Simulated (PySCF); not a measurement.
# [Rh2Cl]+: a ladder of methods

How much do the numbers for [Rh2Cl]+ (singlet) hang on the method? All levels run at one geometry, the PBE0 minimum.

Program: PySCF 2.14.0. Level of theory: several methods, basis Cl def2-TZVP, Rh def2-TZVP with ECP28, scalar-relativistic core potentials, no spin–orbit coupling, density fitting. These are calculated values, not measurements.

### 1 The system as given

3 atoms, charge 1, spin multiplicity 1.

Bond lengths: Cl1–Rh2 2.185 Å, Cl1–Rh3 2.185 Å. Angles: Rh2–Cl1–Rh3 107.7°.

Coordinates in bohr (charge 1 multiplicity 1):
```
Cl    0.0000    0.0000   -2.0872
Rh    3.3341    0.0000    0.3473
Rh   -3.3341    0.0000    0.3473
```

### 2 Density, ELF and potential

The plane holds Cl1 at (0.00, 0.00), Rh2 at (2.18, 0.00), Rh3 at (-0.67, 2.08) Å. Columns run from x = -2.55 to 4.35 Å, rows from y = 4.35 (top) to -1.95 Å, in steps of 0.3 Å. Electrons inside core potentials are absent.

Density (cut at 5 e/Å³):

Ten steps from '0' (0.000 e/Å³) to '9' (5.000 e/Å³), finer at the low end (step k begins (100^(k/10) - 1)/99 of the way up):
```
000000000000000000000000
000000000000000000000000
000000000000000000000000
000000111100000000000000
000112343210000000000000
001345776421000000000000
012479999631000000000000
013599699742100000000000
012599599742100000000000
012479999642111111000000
001357876532222222110000
001235556543334454321000
000124567765446887531000
000124678876569999741000
000124689987669959841000
000024689987669959841000
000013678876569999741000
000012466664446887531000
000001244433234444321000
000000122221112222110000
000000000000000110000000
000000000000000000000000
```

ELF (0 where the density is under 0.005 e/Å³):

Ten even steps from '0' (0.00) to '9' (0.90):
```
000000000000000000000000
000000000000000000000000
000000000000000000000000
000000001100000000000000
000000023210000000000000
001111266310000000000000
012467697310000000000000
012489028521000000000000
001377019631000000000000
001259867521000000000000
000246511221011111110000
000123235653123222321000
000113699886325666520000
000025871168427989610000
000137819919516207400000
000148919919516207400000
000158981168437989610000
000158999886335666520000
000136899863122223320000
000024666531011111110000
000001233210000000000000
000000000000000000000000
```

Lowest empty orbital at -9.02 eV (sign arbitrary; one member if degenerate):

Ten even steps from '0' (-0.31 Å^-3/2) to '9' (0.93 Å^-3/2):
```
222222222222222222222222
222222222222222222222222
222222222222222222222222
222233322222222222222222
222333322111122222222222
222345531111122222222222
222347830011112222222222
222235510011111122222222
221100264211111111222222
221100596321111111122222
221112464321111111112222
221112333211111101122222
222222222111222100122222
222222221101245301332222
222222332311359716643222
222223331222347428743322
222223343322232004543222
222223333322221002333222
222222333322211111222222
222222222222221112222222
222222222222222122222222
222222222222222222222222
```

Values on the line from Cl1 (at 0) through Rh2 (at 2.185 Å):

```
distance (Å)  density (e/Å³)      ELF  electrostatic potential (V)
       -0.76            1.07    0.773                         28.8
        0.87            1.12     0.83                         22.3
        1.09           0.771    0.396                         19.5
        1.31           0.966    0.129                         30.3
        2.95            1.37    0.192                         44.4
        3.17           0.296   0.0295                         23.7
        3.39          0.0745  0.00513                         15.2
```

Making the fields ran for 1.5 s (2 threads of Intel Xeon 6975P-C (Granite Rapids), shared host).

### 3 PBE0

One driver script runs all steps and calls PySCF; scf.py shows the equivalent input of each level. Each SCF starts from the density of the minimum. The driver also runs the species with one electron less or more at the same geometry; their logs are not shown.

The input, scf.py:

```python
from pyscf import gto, scf, dft
mol = gto.M(atom='''
Cl    -0.000000     0.000000    -1.104490
Rh     1.764341    -0.000000     0.183797
Rh    -1.764341     0.000000     0.183797''',
    basis={'Cl': 'def2-TZVP', 'Rh': 'def2-TZVP'},
    ecp={'Rh': 'def2-TZVP'},
    charge=1, spin=0)
mf = dft.RKS(mol, xc='PBE0')
mf.grids.atom_grid = (75, 302)
aux = {'Cl': 'def2-universal-JKFIT', 'Rh': 'def2-universal-JKFIT'}
mf = mf.density_fit(auxbasis=aux)
mf.conv_tol = 1e-08
mf.diis_space = 10
mf.max_cycle = 60
mf.verbose = 4
mf.kernel()
```

On the command line:

```console
OMP_NUM_THREADS=2 python axn.py task.json out
```

Standard output:

```text
init E= -680.80974578926
  HOMO = -0.422832919768426  LUMO = -0.33156025640877  gap/eV = 2.48366
cycle= 1 E= -680.80974578941  delta_E= -1.51e-10  |g|= 3.59e-05  |ddm|= 6.16e-05
  HOMO = -0.422839303100763  LUMO = -0.331564744871823  gap/eV = 2.48371
Extra cycle  E= -680.809745788178  delta_E= 1.23e-09  |g|= 8.97e-05  |ddm|= 8.97e-05
converged SCF energy = -680.809745788178
```

This level, with the species of one electron less or more, took 2.3 s.

| Item | Value |
| --- | --- |
| energy | -680.809746 Eh |
| one electron less (charge +2) | -680.342735 Eh (doublet, ⟨S²⟩ 2.12) |
| one electron more (charge +0) | -681.111142 Eh (doublet, ⟨S²⟩ 1.77) |
| Mulliken charge of Cl1 | -0.20 e |

### 4 HF

Changes to scf.py since step 3:

```diff
@@ -9,2 +9 @@
-mf = dft.RKS(mol, xc='PBE0')
-mf.grids.atom_grid = (75, 302)
+mf = scf.RHF(mol)
```

Standard output:

```text
init E= -678.646653742235
  HOMO = -0.561572677183837  LUMO = -0.170736825312156  gap/eV = 10.63519
cycle= 1 E= -678.705055742596  delta_E= -0.0584  |g|= 0.119  |ddm|= 0.42
  HOMO = -0.556126881751291  LUMO = -0.162246837440281  gap/eV = 10.71802
cycle= 2 E= -678.717543474106  delta_E= -0.0125  |g|= 0.0539  |ddm|= 0.176
  HOMO = -0.557843133847374  LUMO = -0.160921887838495  gap/eV = 10.80078
cycle= 3 E= -678.721346742794  delta_E= -0.0038  |g|= 0.0166  |ddm|= 0.123
  HOMO = -0.555872893726606  LUMO = -0.160986738902301  gap/eV = 10.74540
cycle= 4 E= -678.721638418476  delta_E= -0.000292  |g|= 0.00733  |ddm|= 0.0327
  HOMO = -0.556780517872627  LUMO = -0.161537783453773  gap/eV = 10.75510
cycle= 5 E= -678.721679179249  delta_E= -4.08e-05  |g|= 0.00245  |ddm|= 0.0122
  HOMO = -0.556632345333113  LUMO = -0.161428621080989  gap/eV = 10.75404
cycle= 6 E= -678.721685788886  delta_E= -6.61e-06  |g|= 0.00158  |ddm|= 0.0041
  HOMO = -0.556571070492494  LUMO = -0.161463806153951  gap/eV = 10.75142
cycle= 7 E= -678.72169006487  delta_E= -4.28e-06  |g|= 0.00129  |ddm|= 0.00317
  HOMO = -0.556498389112105  LUMO = -0.161489825717747  gap/eV = 10.74873
cycle= 8 E= -678.72169577176  delta_E= -5.71e-06  |g|= 0.00105  |ddm|= 0.00481
  HOMO = -0.556297829625557  LUMO = -0.16152477782235  gap/eV = 10.74232
cycle= 9 E= -678.721703965189  delta_E= -8.19e-06  |g|= 0.000563  |ddm|= 0.0102
  HOMO = -0.55615706492935  LUMO = -0.16156845643883  gap/eV = 10.73730
cycle= 10 E= -678.721706560578  delta_E= -2.6e-06  |g|= 0.000185  |ddm|= 0.00816
  HOMO = -0.556131583607093  LUMO = -0.161577724407051  gap/eV = 10.73636
cycle= 11 E= -678.721706680859  delta_E= -1.2e-07  |g|= 9e-05  |ddm|= 0.00163
  HOMO = -0.556126932031856  LUMO = -0.161579061196346  gap/eV = 10.73619
cycle= 12 E= -678.721706699556  delta_E= -1.87e-08  |g|= 5.8e-05  |ddm|= 0.000388
  HOMO = -0.556128251295801  LUMO = -0.161579406015661  gap/eV = 10.73622
cycle= 13 E= -678.721706709604  delta_E= -1e-08  |g|= 4.52e-05  |ddm|= 0.000243
  HOMO = -0.556128303834718  LUMO = -0.161580281460395  gap/eV = 10.73620
cycle= 14 E= -678.721706716064  delta_E= -6.46e-09  |g|= 4.08e-05  |ddm|= 0.000155
  HOMO = -0.556128504896807  LUMO = -0.161580547473129  gap/eV = 10.73620
Extra cycle  E= -678.721706718702  delta_E= -2.64e-09  |g|= 3.88e-05  |ddm|= 6.67e-05
converged SCF energy = -678.721706718702
```

This level, with the species of one electron less or more, took 4.3 s.

- energy: -678.721707 Eh
- one electron less (charge +2): -678.295274 Eh (doublet, ⟨S²⟩ 2.49)
- one electron more (charge +0): -678.978665 Eh (doublet, ⟨S²⟩ 1.80)
- Mulliken charge of Cl1: -0.50 e

[end of part 1 of 4]
